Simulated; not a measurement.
# MnRh: a line through a two-coordinate scan

Program: an electronic-structure code. Level of theory: DFT PBEsol, scalar-relativistic, plane waves, PAW. These are calculated values, not measurements.

## 1. The system as given

Symmetry: Pm-3m, No. 221, cubic system. The conventional cell has a = 2.987 Å, b = 2.987 Å, c = 2.987 Å, α = 90.00°, β = 90.00°, γ = 90.00°. Around Mn (site symmetry m-3m) lie 8 Rh at 2.59 Å. Around Rh (site symmetry m-3m) lie 8 Mn at 2.59 Å.

As a file:

```cif
data_structure
_symmetry_space_group_name_H-M 'P 1'
_symmetry_Int_Tables_number 1
_cell_length_a 2.9875
_cell_length_b 2.9875
_cell_length_c 2.9875
_cell_angle_alpha 90.000
_cell_angle_beta 90.000
_cell_angle_gamma 90.000
_cell_volume 26.66
loop_
_atom_site_label
_atom_site_type_symbol
_atom_site_fract_x
_atom_site_fract_y
_atom_site_fract_z
_atom_site_occupancy
Mn1 Mn 0.00000 0.00000 0.00000 1
Rh1 Rh 0.50000 0.50000 0.50000 1
```

This cell was relaxed beforehand with the same method: volume 13.33 Å³/atom, gap on the mesh none (metal), site moments up to 3.4 μB.

## 2. What is varied

The energy is mapped over volume and a fixed ferromagnetic moment.

First coordinate, volume per atom: 9 values from 10.00 to 16.66 Å³. Second coordinate, total spin moment of the cell, held fixed: 11 values from 0.00 to 4.50 μB.

Nothing else is relaxed (shape and fractional coordinates fixed). Points are written as (first, second).

## 3. Point (10.00 Å³, 4.05 μB)

Contents of input.yaml:

```yaml
crystal:
  lattice:
    - [2.714327133, 0.0, 0.0]
    - [0.0, 2.714327133, 0.0]
    - [0.0, 0.0, 2.714327133]
  atoms:
    - { symbol: Mn, position: [0.0, 0.0, 0.0], spin: 3.15 }
    - { symbol: Rh, position: [0.5, 0.5, 0.5], spin: 0.9 }
basis:
  ecutwfc: 520.0
kpoints:
  mp_grid: { grid: [16, 16, 16] }
hamiltonian:
  xc: pbesol
scf:
  occupations: { method: gaussian, width: 0.15 }
  lower_state_search: "off"
output:
  forces: true
  stress: true
  eigenvalues: true
  populations: true
magnetization:
  spin_polarized: true
  initial_magnetization: 4.05
  spin_locking: { lock_magnetization: hard }
```

Launch:

```
dft run input.yaml --threads 2 --pin off --max-ram 4096MiB --backend cpu --events-out ev --progress --plain --runs-dir out
```

What time and memory should one allow on 2 threads of Arm Neoverse V2, shared host?

About 7.1 s, with a peak of 0.44 GiB.
